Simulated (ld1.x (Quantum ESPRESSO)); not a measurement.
# A PAW potential for lead, from input to tests

Aim: build the potential from the settings below, then test how well it stands in for the atom: other configurations, scattering, ghost states and the plane-wave cutoff that it needs.

Program: ld1.x (Quantum ESPRESSO) 7.5. Reference atom: PBE, scalar-relativistic, spherical and spin-unpolarised. All values are calculated.

## Step 1: The atom and the settings

Typed settings, in words:

| Quantity | Value |
| --- | --- |
| element | lead (Pb, Z = 82) |
| type | PAW |
| frozen core | [Kr] 4d10 4f14 |
| valence charge | 22 |
| reference configuration | 5s2 5p6 5d10 6s2 6p2 |
| partial waves | 5s (bound): rcut 1.30, rcutus 1.50 bohr; 6s (bound): rcut 1.30, rcutus 1.50 bohr; 5p (bound): rcut 1.25, rcutus 1.45 bohr; 6p (bound): rcut 1.25, rcutus 1.45 bohr; 5d (bound): rcut 1.35, rcutus 1.90 bohr; 5d channel at -0.35 Ry: rcut 1.35, rcutus 1.90 bohr |
| local potential | all-electron potential smoothed inside 1.15 bohr (lloc = -2) |
| core correction | Bessel-smoothed model core inside 0.90 bohr |
| augmentation charge | GAUSS, radius 1.20 bohr |

## Step 2: Generating the potential

Input file Pb.in:

```
 &input
   title='Pb', zed=82., rel=1, dft='PBE', iswitch=3,
   config='[Xe] 4f14 5d10 6s2 6p2',
   nld=3, rlderiv=2.05, eminld=-13.0, emaxld=5.0, deld=0.04
 /
 &inputp
   pseudotype=3, lpaw=.true., tm=.true., lloc=-2, rcloc=1.15,
   nlcc=.true., new_core_ps=.true., rcore=0.90,
   which_augfun='GAUSS', rmatch_augfun=1.20,
   file_pseudopw='Pb.UPF', file_wfcaegen='ae.wfc', file_wfcncgen='nc.wfc', file_beta='beta', file_chi='chi', file_wfcusgen='us.wfc'
 /
6
5S  1  0   2.00   0.00  1.30  1.50  0.0
6S  2  0   2.00   0.00  1.30  1.50  0.0
5P  2  1   6.00   0.00  1.25  1.45  0.0
6P  3  1   2.00   0.00  1.25  1.45  0.0
5D  3  2  10.00   0.00  1.35  1.90  0.0
5D  3  2   0.00  -0.35  1.35  1.90  0.0
 &test
   configts(1)='5s2 5p6 5d10 6s2 6p2'
 /
```

Command:

```sh
$ ld1.x < Pb.in > Pb.out
```

The output, Pb.out (without the banner and most projector matrices):

```text
     Program LD1 v.7.5
     --------------------------- All-electron run ----------------------------

     Pb
     scalar relativistic calculation

     atomic number is 82.00
     dft =PBE   lsd =0 sic =0 latt =0  beta=0.20 tr2=1.0E-14
     Exchange-correlation= PBE
                           (   1   4   3   4   0   0   0)
     mesh =1281 r(mesh) =  98.81810 a.u. xmin = -7.00 dx = 0.01250
     1 Ry =  13.60569312 eV, c = 137.03599908

     n l     nl                  e(Ry)          e(Ha)          e(eV)
     1 0     1S 1( 2.00)     -6478.0679     -3239.0339    -88138.6038
     2 0     2S 1( 2.00)     -1158.6573      -579.3286    -15764.3356
     2 1     2P 1( 6.00)      -993.6451      -496.8225    -13519.2297
     3 0     3S 1( 2.00)      -278.1385      -139.0693     -3784.2672
     3 1     3P 1( 6.00)      -230.8358      -115.4179     -3140.6813
     4 0     4S 1( 2.00)       -62.9731       -31.4865      -856.7923
     4 1     4P 1( 6.00)       -47.4752       -23.7376      -645.9325
     3 2     3D 1(10.00)      -182.6494       -91.3247     -2485.0723
     5 0     5S 1( 2.00)       -10.5956        -5.2978      -144.1611
     5 1     5P 1( 6.00)        -6.3087        -3.1544       -85.8346
     4 2     4D 1(10.00)       -29.5533       -14.7766      -402.0927
     4 3     4F 1(14.00)        -9.7674        -4.8837      -132.8923
     5 2     5D 1(10.00)        -1.5565        -0.7782       -21.1771
     6 0     6S 1( 2.00)        -0.8849        -0.4425       -12.0398
     6 1     6P 1( 2.00)        -0.2571        -0.1285        -3.4974

     final scf error:  3.7E-15 reached in  31 iterations

     Etot =  -41763.824751 Ry,  -20881.912375 Ha, -568225.783203 eV

     Ekin =   47222.243069 Ry,   23611.121535 Ha,  642491.347777 eV
     Encl = -104292.783425 Ry,  -52146.391713 Ha,-1418975.606225 eV
     Eh   =   16079.498780 Ry,    8039.749390 Ha,  218772.725967 eV
     Exc  =    -772.783175 Ry,    -386.391587 Ha,  -10514.250723 eV

     normalization and overlap integrals

     s(1S/1S) =  1.000000  <r> =   0.0160  <r2> =    0.0004  r(max) =   0.0099
     s(2S/2S) =  1.000000  <r> =   0.0676  <r2> =    0.0054  r(max) =   0.0575
     s(2P/2P) =  1.000000  <r> =   0.0614  <r2> =    0.0046  r(max) =   0.0476
     s(3S/3S) =  1.000000  <r> =   0.1745  <r2> =    0.0348  r(max) =   0.1601
     s(3P/3P) =  1.000000  <r> =   0.1765  <r2> =    0.0361  r(max) =   0.1622
     s(4S/4S) =  1.000000  <r> =   0.3842  <r2> =    0.1665  r(max) =   0.3609
     s(4P/4P) =  1.000000  <r> =   0.4100  <r2> =    0.1909  r(max) =   0.3842
     s(3D/3D) =  1.000000  <r> =   0.1599  <r2> =    0.0299  r(max) =   0.1311
     s(5S/5S) =  1.000000  <r> =   0.8534  <r2> =    0.8160  r(max) =   0.7932
     s(5P/5P) =  1.000000  <r> =   0.9771  <r2> =    1.0769  r(max) =   0.8766
     s(4D/4D) =  1.000000  <r> =   0.4310  <r2> =    0.2143  r(max) =   0.3890
     s(4F/4F) =  1.000000  <r> =   0.4539  <r2> =    0.2467  r(max) =   0.3520
     s(5D/5D) =  1.000000  <r> =   1.3050  <r2> =    1.9863  r(max) =   1.0707
     s(6S/6S) =  1.000000  <r> =   2.3105  <r2> =    6.0709  r(max) =   1.9509
     s(6P/6P) =  1.000000  <r> =   3.3779  <r2> =   13.3649  r(max) =   2.6665

     ------------------------ End of All-electron run ------------------------

     --------------------- Generating PAW atomic setup --------------------

      Generating local potential from pseudized AE potential:
      Matching radius rcloc =   1.1500
      Enforcing V''(0)=0 (lloc=-2)

      Local pseudo, rcloc= 1.154 Estimated cut-off energy=    23.87 Ry

      Computing core charge for nlcc:

       r > 0.91 : true rho core
      Core charge pseudized with two Bessel functions
      Integrated core pseudo-charge :  13.39
      Wfc-us  5S rcutus= 1.482  Estimated cut-off energy=    26.04 Ry
      Wfc-us  6S rcutus= 1.482  Estimated cut-off energy=    52.74 Ry
      Wfc-us  5P rcutus= 1.445  Estimated cut-off energy=    40.86 Ry
      Wfc-us  6P rcutus= 1.445  Estimated cut-off energy=    73.96 Ry
      Wfc-us  5D rcutus= 1.903  Estimated cut-off energy=    33.04 Ry
      Wfc-us  5D rcutus= 1.903  Estimated cut-off energy=    49.36 Ry

     Required augmentation: GAUSS   radius:    1.200000
     Message from routine us2paw:
     GAUSS augmentation functions are ususally harder than BESSEL; use BESSEL instead unless you have discontinuity in local potential

     Estimated PAW energy =-1116.613276 Ryd

     The PAW screened D coefficients
    12.49466     9.20846     0.00000     0.00000     0.00000     0.00000
     9.20846     5.22766     0.00000     0.00000     0.00000     0.00000
     0.00000     0.00000     2.83658     1.77247     0.00000     0.00000
     0.00000     0.00000     1.77247     0.55398     0.00000     0.00000
     0.00000     0.00000     0.00000     0.00000    -0.45853     0.00545
     0.00000     0.00000     0.00000     0.00000     0.00545     0.09304

     The PAW descreened D coefficients (US)
     2.62763    -0.41347     0.00000     0.00000     0.00000     0.00000
    -0.41347    -1.82597     0.00000     0.00000     0.00000     0.00000
     0.00000     0.00000     0.97504    -1.10860     0.00000     0.00000
     0.00000     0.00000    -1.10860    -1.11812     0.00000     0.00000
     0.00000     0.00000     0.00000     0.00000     6.91931     3.32818
     0.00000     0.00000     0.00000     0.00000     3.32818     1.28391

     ------------------- End of pseudopotential generation -------------------

     [... the all-electron block is printed once more ...]


     Computing logarithmic derivative in   2.03817
     Computing logarithmic derivative in   2.03817
     Computing the partial wave expansion
     R is outside the sphere for l=    0 j= 0.00
     R is outside the sphere for l=    0 j= 0.00
     R is outside the sphere for l=    1 j= 0.00
     R is outside the sphere for l=    1 j= 0.00
     R is outside the sphere for l=    2 j= 0.00
     R is outside the sphere for l=    2 j= 0.00

     ---------------------- Testing the pseudopotential ----------------------

     Pb
     scalar relativistic calculation

     atomic number is 82.00   valence charge is 22.00
     dft = SLA  PW   PBX  PBC   lsd =0 sic =0 latt =0  beta=0.20 tr2=1.0E-14
     mesh =1281 r(mesh) =  98.81810 xmin = -7.00 dx = 0.01250

     n l     nl             e AE (Ry)        e PS (Ry)    De AE-PS (Ry)
     1 0     5S   1( 2.00)      -10.59565      -10.59541       -0.00024
     2 1     5P   1( 6.00)       -6.30873       -6.30854       -0.00019
     3 2     5D   1(10.00)       -1.55649       -1.55636       -0.00013
     2 0     6S   1( 2.00)       -0.88491       -0.88488       -0.00003
     3 1     6P   1( 2.00)       -0.25706       -0.25704       -0.00002

     eps = 3.3E-15  iter =  9

     Etot =  -41763.824751 Ry,  -20881.912375 Ha, -568225.783203 eV
     Etotps = -1116.613250 Ry,    -558.306625 Ha,  -15192.297218 eV

     Ekin =     626.301019 Ry,     313.150510 Ha,    8521.259469 eV
     Encl =   -1291.121870 Ry,    -645.560935 Ha,  -17566.607954 eV
     Ehrt =     320.991490 Ry,     160.495745 Ha,    4367.311706 eV
     Ecxc =    -772.783889 Ry,    -386.391944 Ha,  -10514.260439 eV
     (Ecc =     -41.808979 Ry,     -20.904489 Ha,    -568.840138 eV)

     ---------------------- End of pseudopotential test ----------------------
```

It took 7.5 s on 1 thread of AMD EPYC 7R43, shared host. (Generation and the later configuration tests together.)

Partial waves on a coarse radial grid (AE all-electron, PS pseudo):

```
r (bohr)    5s AE   5s PS    6s AE    6s PS
   0.095   0.2932  0.3463   0.1011   0.3011
   0.190   0.0610  0.6710   0.0152   0.5675
   0.285  -0.7090  0.9545  -0.2410   0.7699
   0.380  -0.4947  1.1808  -0.1441   0.8888
   0.475   0.1792  1.3395   0.1012   0.9169
   0.570   0.7906  1.4258   0.2967   0.8592
   0.665   1.1612  1.4413   0.3763   0.7314
   0.760   1.3007  1.3932   0.3483   0.5554
   0.855   1.2777  1.2933   0.2463   0.3552
   0.950   1.1606  1.1565   0.1042   0.1524
   1.045   1.0020  0.9989  -0.0514  -0.0365
   1.140   0.8351  0.8358  -0.2027  -0.2024
   1.235   0.6787  0.6805  -0.3394  -0.3423
   1.330   0.5413  0.5422  -0.4565  -0.4579
   1.425   0.4255  0.4256  -0.5523  -0.5524
   1.520   0.3309  0.3309  -0.6273  -0.6273
   1.615   0.2551  0.2551  -0.6831  -0.6831
   1.710   0.1954  0.1954  -0.7218  -0.7218
   1.805   0.1488  0.1488  -0.7460  -0.7460
   1.900   0.1128  0.1128  -0.7579  -0.7579
   1.995   0.0852  0.0852  -0.7594  -0.7594
   2.090   0.0641  0.0641  -0.7526  -0.7526
   2.185   0.0481  0.0481  -0.7393  -0.7393
   2.280   0.0361  0.0361  -0.7206  -0.7206
   2.375   0.0270  0.0270  -0.6980  -0.6980
   2.470   0.0201  0.0201  -0.6724  -0.6724
```

(Continued in part 2 of 2.)
